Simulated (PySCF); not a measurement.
# A gas-phase reaction: C3H11NSn + C3H11NSi → C6H19NSiSn + H3N

Wanted: the reaction energy for `[CH3][Sn]([CH3])([CH3])[NH2]` + `C[Si](C)(C)N` → `C[Si](C)(C)[NH][Sn]([CH3])([CH3])[CH3]` + `N`.

Computed with PySCF 2.14.0; each step states its level. No surroundings beyond the atoms listed, unless a continuum is named. Atoms count from 0, parts from 1.

## 1. Starting point

Each species was relaxed by itself at GFN2-xTB.

## 2. Energies of the species: PBE0-D3(BJ)/def2-SVP

The job: settings as JSON, then the geometry in Å.

```
{"job": {"kind": "react", "xc": "PBE0", "basis": "def2-SVP", "disp": "d3bj"}, "charge": 0, "multiplicity": 1}
-1 C3H11NSn charge 0 multiplicity 1
C     -1.211150    -0.490500    -1.732140
Sn     0.026360    -0.094100     0.023120
C      1.976870     0.736250    -0.502100
C     -1.026480     1.171300     1.499190
N      0.462350    -1.957820     0.761090
H     -2.191110    -0.847770    -1.437420
H     -1.334200     0.411170    -2.320740
H     -0.736620    -1.246720    -2.345450
H      2.490010     0.062610    -1.177600
H      1.860850     1.698200    -0.988010
H      2.586410     0.867420     0.384490
H     -1.987300     0.735330     1.749440
H     -0.437490     1.256880     2.405550
H     -1.189830     2.163330     1.097240
H      1.059090    -1.953790     1.577760
H     -0.347760    -2.511780     1.005570

-1 C3H11NSi charge 0 multiplicity 1
C      1.170010    -1.455180     0.120730
Si    -0.128730    -0.071290    -0.015380
C      0.047770     1.107030     1.483120
C      0.069170     0.929700    -1.621240
N     -1.665100    -0.867180    -0.135120
H      1.065370    -2.006950     1.049710
H      2.178190    -1.054600     0.091710
H      1.071770    -2.163950    -0.694590
H     -0.693730     1.900690     1.451110
H      1.025330     1.578030     1.514830
H     -0.086320     0.574720     2.420830
H      1.050340     1.389420    -1.680880
H     -0.052580     0.297180    -2.494120
H     -0.667450     1.724590    -1.684970
H     -1.904840    -1.565390     0.550320
H     -2.479200    -0.316830    -0.356090

+1 C6H19NSiSn charge 0 multiplicity 1
C      1.934950     1.307460    -0.623880
Si     0.486410     1.538080     0.581870
C     -0.152050     3.328160     0.549600
C      1.075030     1.109760     2.345840
N     -0.802700     0.520160     0.045600
Sn    -0.778110    -1.428160    -0.585110
C      0.600350    -2.563080     0.690040
C     -2.856270    -2.102660    -0.395080
C     -0.107290    -1.387960    -2.668180
H      2.789100     1.913720    -0.342220
H      2.256240     0.270770    -0.640470
H      1.648440     1.581890    -1.632980
H      0.634070     4.024600     0.819360
H     -0.967740     3.465330     1.251330
H     -0.513450     3.599590    -0.435910
H      1.878480     1.763410     2.669710
H      0.265000     1.206070     3.062200
H      1.438660     0.088430     2.399490
H     -1.712850     0.829370     0.348120
H      0.258630    -2.545460     1.718820
H      0.651700    -3.592880     0.355050
H      1.592530    -2.129020     0.643870
H     -3.171090    -2.073820     0.642310
H     -2.950490    -3.119620    -0.757410
H     -3.512470    -1.465090    -0.977210
H     -0.767570    -0.759040    -3.254670
H     -0.116120    -2.390610    -3.081420
H      0.898600    -0.989420    -2.728670

+1 H3N charge 0 multiplicity 1
N     -0.002520    -0.006190     0.274920
H     -0.561460    -0.755730    -0.114010
H     -0.374570     0.868010    -0.075540
H      0.938550    -0.106080    -0.085370
```

With the program's defaults for keys left out, this is: PBE0-D3(BJ)/def2-SVP reaction energy of separated species, gas phase.

Launch:

```
> OMP_NUM_THREADS=1 python cluster_run.py task.json out
```

The driver reads the jobs from task.json and runs them one after another.

Log:

```text
species 1 (C3H11NSn)
coarse grid: 55880 points
cycle   1  E = -387.8335854619  dE = -2.138e+01  |g| = 2.747e+00  |ddm| = 8.033e+00
cycle   2  E = -387.4646970178  dE =  3.689e-01  |g| = 3.465e+00  |ddm| = 7.845e+00
cycle   3  E = -389.6299448817  dE = -2.165e+00  |g| = 1.886e-01  |ddm| = 3.611e+00
cycle   4  E = -389.6392373569  dE = -9.292e-03  |g| = 9.838e-02  |ddm| = 4.380e-01
cycle   5  E = -389.6416639301  dE = -2.427e-03  |g| = 4.537e-02  |ddm| = 1.435e-01
cycle   6  E = -389.6421443947  dE = -4.805e-04  |g| = 3.558e-03  |ddm| = 4.594e-02
cycle   7  E = -389.6421476829  dE = -3.288e-06  |g| = 4.845e-04  |ddm| = 4.529e-03
final grid: 117752 points
cycle   8  E = -389.6421453090  dE = -4.494e-08  |g| = 4.923e-04  |ddm| = 1.711e-03
cycle   9  E = -389.6421452563  dE =  5.270e-08  |g| = 6.808e-04  |ddm| = 1.224e-03
cycle  10  E = -389.6421453687  dE = -1.124e-07  |g| = 8.927e-05  |ddm| = 7.031e-04
cycle  11  E = -389.6421453706  dE = -1.853e-09  |g| = 8.919e-06  |ddm| = 1.130e-04
cycle  12  E = -389.6421453706  dE = -2.092e-11  |g| = 4.077e-06  |ddm| = 1.243e-05
converged SCF energy = -389.6421453706

species 2 (C3H11NSi)
coarse grid: 12768 points
cycle   1  E = -464.5421796571  dE =  1.021e-01  |g| = 6.017e-01  |ddm| = 3.699e+00
cycle   2  E = -464.5197229294  dE =  2.246e-02  |g| = 6.774e-01  |ddm| = 1.320e+00
cycle   3  E = -464.6318847909  dE = -1.122e-01  |g| = 5.139e-02  |ddm| = 7.355e-01
cycle   4  E = -464.6323984339  dE = -5.136e-04  |g| = 2.148e-02  |ddm| = 7.118e-02
cycle   5  E = -464.6325084169  dE = -1.100e-04  |g| = 1.848e-03  |ddm| = 2.108e-02
cycle   6  E = -464.6325092294  dE = -8.124e-07  |g| = 4.361e-04  |ddm| = 2.648e-03
final grid: 115640 points
cycle   7  E = -464.6880945341  dE = -2.381e-05  |g| = 8.442e-03  |ddm| = 2.103e-02
cycle   8  E = -464.6880901818  dE =  4.352e-06  |g| = 9.565e-03  |ddm| = 1.744e-02
cycle   9  E = -464.6881124372  dE = -2.226e-05  |g| = 5.177e-04  |ddm| = 9.180e-03
cycle  10  E = -464.6881124967  dE = -5.947e-08  |g| = 1.253e-04  |ddm| = 6.270e-04
cycle  11  E = -464.6881125004  dE = -3.678e-09  |g| = 1.292e-05  |ddm| = 1.250e-04
cycle  12  E = -464.6881125004  dE = -4.593e-11  |g| = 2.256e-06  |ddm| = 2.258e-05
converged SCF energy = -464.6881125004

species 3 (C6H19NSiSn)
coarse grid: 97608 points
cycle   1  E = -794.6713916953  dE = -1.985e+01  |g| = 3.308e+00  |ddm| = 9.729e+00
cycle   2  E = -707.8372892893  dE =  8.683e+01  |g| = 1.140e+01  |ddm| = 4.880e+01
cycle   3  E = -797.6169858931  dE = -8.978e+01  |g| = 9.165e-01  |ddm| = 4.809e+01
cycle   4  E = -797.6418434833  dE = -2.486e-02  |g| = 1.009e+00  |ddm| = 2.199e+00
cycle   5  E = -797.8834227036  dE = -2.416e-01  |g| = 1.914e-01  |ddm| = 1.024e+00
cycle   6  E = -797.8908202298  dE = -7.398e-03  |g| = 1.063e-01  |ddm| = 3.104e-01
cycle   7  E = -797.8934869030  dE = -2.667e-03  |g| = 2.336e-02  |ddm| = 1.246e-01
cycle   8  E = -797.8936127688  dE = -1.259e-04  |g| = 4.486e-03  |ddm| = 2.725e-02
cycle   9  E = -797.8936175134  dE = -4.745e-06  |g| = 1.952e-03  |ddm| = 6.031e-03
final grid: 206280 points
cycle  10  E = -797.8936142971  dE =  4.048e-07  |g| = 2.448e-03  |ddm| = 5.593e-03
cycle  11  E = -797.8936132184  dE =  1.079e-06  |g| = 3.149e-03  |ddm| = 5.795e-03
cycle  12  E = -797.8936159399  dE = -2.722e-06  |g| = 1.959e-04  |ddm| = 3.253e-03
cycle  13  E = -797.8936159504  dE = -1.043e-08  |g| = 2.166e-05  |ddm| = 2.227e-04
cycle  14  E = -797.8936159504  dE = -8.276e-11  |g| = 1.189e-05  |ddm| = 3.259e-05
converged SCF energy = -797.8936159504

species 4 (H3N)
coarse grid: 2928 points
cycle   1  E = -56.4088097786  dE = -8.423e-02  |g| = 3.678e-01  |ddm| = 1.608e+00
cycle   2  E = -56.3968182020  dE =  1.199e-02  |g| = 4.388e-01  |ddm| = 5.823e-01
cycle   3  E = -56.4384587962  dE = -4.164e-02  |g| = 1.723e-02  |ddm| = 3.284e-01
cycle   4  E = -56.4385198163  dE = -6.102e-05  |g| = 1.760e-03  |ddm| = 1.457e-02
cycle   5  E = -56.4385204189  dE = -6.026e-07  |g| = 2.211e-04  |ddm| = 1.471e-03
final grid: 27112 points
cycle   6  E = -56.4404366199  dE = -3.866e-06  |g| = 5.329e-03  |ddm| = 8.136e-03
cycle   7  E = -56.4404334190  dE =  3.201e-06  |g| = 6.636e-03  |ddm| = 8.571e-03
cycle   8  E = -56.4404427181  dE = -9.299e-06  |g| = 4.407e-05  |ddm| = 4.691e-03
cycle   9  E = -56.4404427187  dE = -5.124e-10  |g| = 1.109e-05  |ddm| = 4.264e-05
converged SCF energy = -56.4404427187

Reaction energy = -5.029 kcal/mol
```

Wall time 1.8 min (1 thread of Intel Xeon at 2.50GHz, shared host); peak memory 1.1 GiB.

Species by species (with the dispersion term, which the log's SCF energies lack):

```
 ν                                 species  energy (Eh)  HOMO (eV)
-1            [CH3][Sn]([CH3])([CH3])[NH2]   -389.65293      -6.43
-1                            C[Si](C)(C)N   -464.69930      -6.77
+1  C[Si](C)(C)[NH][Sn]([CH3])([CH3])[CH3]   -797.91921      -6.27
+1                                       N    -56.44103      -7.05
```

## 3. Energies of the species: CAM-B3LYP-D3(BJ)/def2-SVP

Settings changed since step 2:

```diff
@@ -1,2 +1,2 @@
-{"job": {"kind": "react", "xc": "PBE0", "basis": "def2-SVP", "disp": "d3bj"}, "charge": 0, "multiplicity": 1}
+{"job": {"kind": "react", "xc": "CAM-B3LYP", "basis": "def2-SVP", "disp": "d3bj"}, "charge": 0, "multiplicity": 1}
 -1 C3H11NSn charge 0 multiplicity 1
```

Level: CAM-B3LYP-D3(BJ)/def2-SVP reaction energy of separated species, gas phase.

Log:

```text
species 1 (C3H11NSn)
coarse grid: 55880 points
cycle   1  E = -388.1725308549  dE = -2.161e+01  |g| = 2.574e+00  |ddm| = 7.770e+00
cycle   2  E = -388.6670759837  dE = -4.945e-01  |g| = 2.423e+00  |ddm| = 6.742e+00
cycle   3  E = -389.7218927920  dE = -1.055e+00  |g| = 1.137e-01  |ddm| = 2.490e+00
cycle   4  E = -389.7248363348  dE = -2.944e-03  |g| = 5.764e-02  |ddm| = 2.309e-01
cycle   5  E = -389.7256304609  dE = -7.941e-04  |g| = 2.570e-02  |ddm| = 7.470e-02
cycle   6  E = -389.7257885778  dE = -1.581e-04  |g| = 4.758e-03  |ddm| = 2.610e-02
cycle   7  E = -389.7257954453  dE = -6.867e-06  |g| = 2.207e-03  |ddm| = 8.643e-03
final grid: 117752 points
cycle   8  E = -389.7257752070  dE = -2.592e-07  |g| = 2.209e-03  |ddm| = 4.189e-03
cycle   9  E = -389.7257750244  dE =  1.826e-07  |g| = 2.465e-03  |ddm| = 4.087e-03
cycle  10  E = -389.7257763820  dE = -1.358e-06  |g| = 2.141e-04  |ddm| = 2.094e-03
cycle  11  E = -389.7257763941  dE = -1.217e-08  |g| = 3.851e-05  |ddm| = 2.289e-04
cycle  12  E = -389.7257763954  dE = -1.253e-09  |g| = 4.635e-06  |ddm| = 1.707e-04
cycle  13  E = -389.7257763954  dE = -1.171e-11  |g| = 1.541e-06  |ddm| = 1.223e-05
converged SCF energy = -389.7257763954

species 2 (C3H11NSi)
coarse grid: 12768 points
cycle   1  E = -464.7879288796  dE =  1.958e-01  |g| = 5.252e-01  |ddm| = 3.669e+00
cycle   2  E = -464.8023246309  dE = -1.440e-02  |g| = 4.814e-01  |ddm| = 9.702e-01
cycle   3  E = -464.8550418278  dE = -5.272e-02  |g| = 4.527e-02  |ddm| = 4.701e-01
cycle   4  E = -464.8554023668  dE = -3.605e-04  |g| = 2.348e-02  |ddm| = 6.270e-02
cycle   5  E = -464.8555356580  dE = -1.333e-04  |g| = 1.881e-03  |ddm| = 2.295e-02
cycle   6  E = -464.8555366179  dE = -9.599e-07  |g| = 2.730e-04  |ddm| = 2.866e-03
final grid: 115640 points
cycle   7  E = -464.9221536342  dE = -2.530e-05  |g| = 3.822e-03  |ddm| = 1.546e-02
cycle   8  E = -464.9221544447  dE = -8.106e-07  |g| = 3.494e-03  |ddm| = 7.290e-03
cycle   9  E = -464.9221573137  dE = -2.869e-06  |g| = 2.352e-04  |ddm| = 3.172e-03
cycle  10  E = -464.9221573223  dE = -8.635e-09  |g| = 1.492e-04  |ddm| = 3.764e-04
cycle  11  E = -464.9221573275  dE = -5.210e-09  |g| = 9.614e-06  |ddm| = 1.320e-04
cycle  12  E = -464.9221573275  dE = -3.388e-11  |g| = 3.611e-06  |ddm| = 2.583e-05
converged SCF energy = -464.9221573275

species 3 (C6H19NSiSn)
coarse grid: 97608 points
cycle   1  E = -795.7438071166  dE = -2.047e+01  |g| = 3.011e+00  |ddm| = 9.165e+00
cycle   2  E = -745.7808617775  dE =  4.996e+01  |g| = 1.264e+01  |ddm| = 4.104e+01
cycle   3  E = -798.0598194190  dE = -5.228e+01  |g| = 6.350e-01  |ddm| = 4.022e+01
cycle   4  E = -798.1104662661  dE = -5.065e-02  |g| = 5.373e-01  |ddm| = 1.225e+00
cycle   5  E = -798.1711786773  dE = -6.071e-02  |g| = 8.100e-02  |ddm| = 5.041e-01
cycle   6  E = -798.1726947175  dE = -1.516e-03  |g| = 2.959e-02  |ddm| = 1.140e-01
cycle   7  E = -798.1729123592  dE = -2.176e-04  |g| = 8.181e-03  |ddm| = 3.674e-02
cycle   8  E = -798.1729315029  dE = -1.914e-05  |g| = 1.466e-03  |ddm| = 1.105e-02
cycle   9  E = -798.1729323219  dE = -8.189e-07  |g| = 5.592e-04  |ddm| = 2.916e-03
final grid: 206280 points
cycle  10  E = -798.1729119283  dE = -1.008e-07  |g| = 5.644e-04  |ddm| = 2.107e-03
cycle  11  E = -798.1729119245  dE =  3.791e-09  |g| = 6.007e-04  |ddm| = 1.122e-03
cycle  12  E = -798.1729120184  dE = -9.392e-08  |g| = 4.941e-05  |ddm| = 5.598e-04
cycle  13  E = -798.1729120191  dE = -7.053e-10  |g| = 2.397e-05  |ddm| = 8.231e-05
converged SCF energy = -798.1729120191

species 4 (H3N)
coarse grid: 2928 points
cycle   1  E = -56.4478263595  dE = -9.990e-02  |g| = 3.438e-01  |ddm| = 1.608e+00
cycle   2  E = -56.4508601289  dE = -3.034e-03  |g| = 3.330e-01  |ddm| = 4.628e-01
cycle   3  E = -56.4738441619  dE = -2.298e-02  |g| = 1.820e-02  |ddm| = 2.343e-01
cycle   4  E = -56.4739128214  dE = -6.866e-05  |g| = 2.562e-03  |ddm| = 1.454e-02
cycle   5  E = -56.4739145685  dE = -1.747e-06  |g| = 2.710e-04  |ddm| = 2.553e-03
final grid: 27112 points
cycle   6  E = -56.4781148832  dE = -4.753e-06  |g| = 2.647e-03  |ddm| = 5.233e-03
cycle   7  E = -56.4781148155  dE =  6.761e-08  |g| = 2.740e-03  |ddm| = 3.691e-03
cycle   8  E = -56.4781163635  dE = -1.548e-06  |g| = 3.887e-05  |ddm| = 1.876e-03
cycle   9  E = -56.4781163641  dE = -6.648e-10  |g| = 5.581e-06  |ddm| = 6.185e-05
converged SCF energy = -56.4781163641

Reaction energy = -5.005 kcal/mol
```

Wall time 2.3 min (1 thread of Intel Xeon at 2.50GHz, shared host); peak memory 1.4 GiB.

Reaction energy at this level: -5.01 kcal/mol.

## 4. Energies of the species: PBE-D4/3-21G

Settings changed since step 3:

```diff
@@ -1,2 +1,2 @@
-{"job": {"kind": "react", "xc": "CAM-B3LYP", "basis": "def2-SVP", "disp": "d3bj"}, "charge": 0, "multiplicity": 1}
+{"job": {"kind": "react", "xc": "PBE", "basis": "3-21G", "disp": "d4"}, "charge": 0, "multiplicity": 1}
 -1 C3H11NSn charge 0 multiplicity 1
```

Method: PBE-D4/3-21G reaction energy of separated species, gas phase.

Log:

```text
species 1 (C3H11NSn)
coarse grid: 55880 points
cycle   1  E = -6172.7181455599  dE = -1.290e+01  |g| = 7.690e-01  |ddm| = 3.540e+00
cycle   2  E = -6172.4692570859  dE =  2.489e-01  |g| = 1.236e+00  |ddm| = 2.202e+00
cycle   3  E = -6172.8553233675  dE = -3.861e-01  |g| = 2.242e-01  |ddm| = 1.592e+00
cycle   4  E = -6172.8680992523  dE = -1.278e-02  |g| = 4.164e-02  |ddm| = 2.975e-01
cycle   5  E = -6172.8685063065  dE = -4.071e-04  |g| = 1.018e-02  |ddm| = 5.717e-02
cycle   6  E = -6172.8685483688  dE = -4.206e-05  |g| = 2.508e-03  |ddm| = 2.197e-02
cycle   7  E = -6172.8685500466  dE = -1.678e-06  |g| = 1.175e-03  |ddm| = 4.425e-03
final grid: 117752 points
cycle   8  E = -6172.8685812872  dE =  8.965e-07  |g| = 2.222e-03  |ddm| = 3.997e-03
cycle   9  E = -6172.8685778907  dE =  3.397e-06  |g| = 4.223e-03  |ddm| = 7.134e-03
cycle  10  E = -6172.8685826024  dE = -4.712e-06  |g| = 1.948e-04  |ddm| = 4.665e-03
cycle  11  E = -6172.8685826126  dE = -1.013e-08  |g| = 4.969e-05  |ddm| = 2.914e-04
cycle  12  E = -6172.8685826133  dE = -7.694e-10  |g| = 1.897e-06  |ddm| = 6.875e-05
converged SCF energy = -6172.8685826133

species 2 (C3H11NSi)
coarse grid: 12768 points
cycle   1  E = -462.1833443715  dE = -1.603e-01  |g| = 7.679e-01  |ddm| = 3.429e+00
cycle   2  E = -462.0180419095  dE =  1.653e-01  |g| = 1.109e+00  |ddm| = 1.975e+00
cycle   3  E = -462.3262715859  dE = -3.082e-01  |g| = 1.048e-01  |ddm| = 1.280e+00
cycle   4  E = -462.3286497739  dE = -2.378e-03  |g| = 3.082e-02  |ddm| = 1.618e-01
cycle   5  E = -462.3288749722  dE = -2.252e-04  |g| = 1.980e-03  |ddm| = 3.108e-02
cycle   6  E = -462.3288763814  dE = -1.409e-06  |g| = 6.167e-04  |ddm| = 4.372e-03
final grid: 115640 points
cycle   7  E = -462.3525629529  dE = -1.818e-05  |g| = 1.140e-02  |ddm| = 2.019e-02
cycle   8  E = -462.3525300758  dE =  3.288e-05  |g| = 1.640e-02  |ddm| = 2.719e-02
cycle   9  E = -462.3525947156  dE = -6.464e-05  |g| = 1.270e-03  |ddm| = 1.631e-02
cycle  10  E = -462.3525951097  dE = -3.942e-07  |g| = 2.601e-04  |ddm| = 1.827e-03
cycle  11  E = -462.3525951260  dE = -1.624e-08  |g| = 4.406e-05  |ddm| = 3.374e-04
cycle  12  E = -462.3525951266  dE = -6.518e-10  |g| = 4.126e-06  |ddm| = 6.971e-05
converged SCF energy = -462.3525951266

species 3 (C6H19NSiSn)
coarse grid: 97608 points
cycle   1  E = -6578.8190786971  dE = -1.296e+01  |g| = 9.987e-01  |ddm| = 4.711e+00
cycle   2  E = -6578.4478278960  dE =  3.713e-01  |g| = 1.542e+00  |ddm| = 2.832e+00
cycle   3  E = -6579.0501717053  dE = -6.023e-01  |g| = 3.079e-01  |ddm| = 2.039e+00
cycle   4  E = -6579.0727818389  dE = -2.261e-02  |g| = 4.102e-02  |ddm| = 3.845e-01
cycle   5  E = -6579.0731614306  dE = -3.796e-04  |g| = 1.267e-02  |ddm| = 6.323e-02
cycle   6  E = -6579.0732200273  dE = -5.860e-05  |g| = 3.020e-03  |ddm| = 2.348e-02
cycle   7  E = -6579.0732223458  dE = -2.319e-06  |g| = 9.329e-04  |ddm| = 3.989e-03
final grid: 206280 points
cycle   8  E = -6579.0731091429  dE = -5.405e-08  |g| = 1.334e-03  |ddm| = 4.068e-03
cycle   9  E = -6579.0731084650  dE =  6.778e-07  |g| = 2.144e-03  |ddm| = 4.144e-03
cycle  10  E = -6579.0731095956  dE = -1.131e-06  |g| = 3.381e-04  |ddm| = 2.588e-03
cycle  11  E = -6579.0731096247  dE = -2.909e-08  |g| = 5.647e-05  |ddm| = 4.501e-04
cycle  12  E = -6579.0731096257  dE = -1.020e-09  |g| = 3.535e-06  |ddm| = 8.088e-05
cycle  13  E = -6579.0731096257  dE = -7.276e-12  |g| = 2.229e-06  |ddm| = 8.047e-06
converged SCF energy = -6579.0731096257

species 4 (H3N)
coarse grid: 2928 points
cycle   1  E = -56.1123726065  dE = -6.446e-02  |g| = 4.289e-01  |ddm| = 1.452e+00
cycle   2  E = -56.0629711025  dE =  4.940e-02  |g| = 6.443e-01  |ddm| = 8.093e-01
cycle   3  E = -56.1522970025  dE = -8.933e-02  |g| = 7.566e-03  |ddm| = 5.029e-01
cycle   4  E = -56.1523178731  dE = -2.087e-05  |g| = 1.208e-03  |ddm| = 1.931e-02
cycle   5  E = -56.1523181835  dE = -3.104e-07  |g| = 1.401e-04  |ddm| = 1.231e-03
final grid: 27112 points
cycle   6  E = -56.1496844557  dE = -1.348e-06  |g| = 7.150e-03  |ddm| = 6.979e-03
cycle   7  E = -56.1496704235  dE =  1.403e-05  |g| = 1.098e-02  |ddm| = 1.243e-02
cycle   8  E = -56.1496947009  dE = -2.428e-05  |g| = 1.950e-05  |ddm| = 7.541e-03
cycle   9  E = -56.1496947010  dE = -9.487e-11  |g| = 1.146e-06  |ddm| = 2.312e-05
converged SCF energy = -56.1496947010

Reaction energy = -3.825 kcal/mol
```

Run time: 95 s. Hardware: 1 thread of Intel Xeon at 2.50GHz, shared host; peak memory 0.61 GiB.

Reaction energy at this level: -3.82 kcal/mol.

(Part 1 of 2 ends here.)
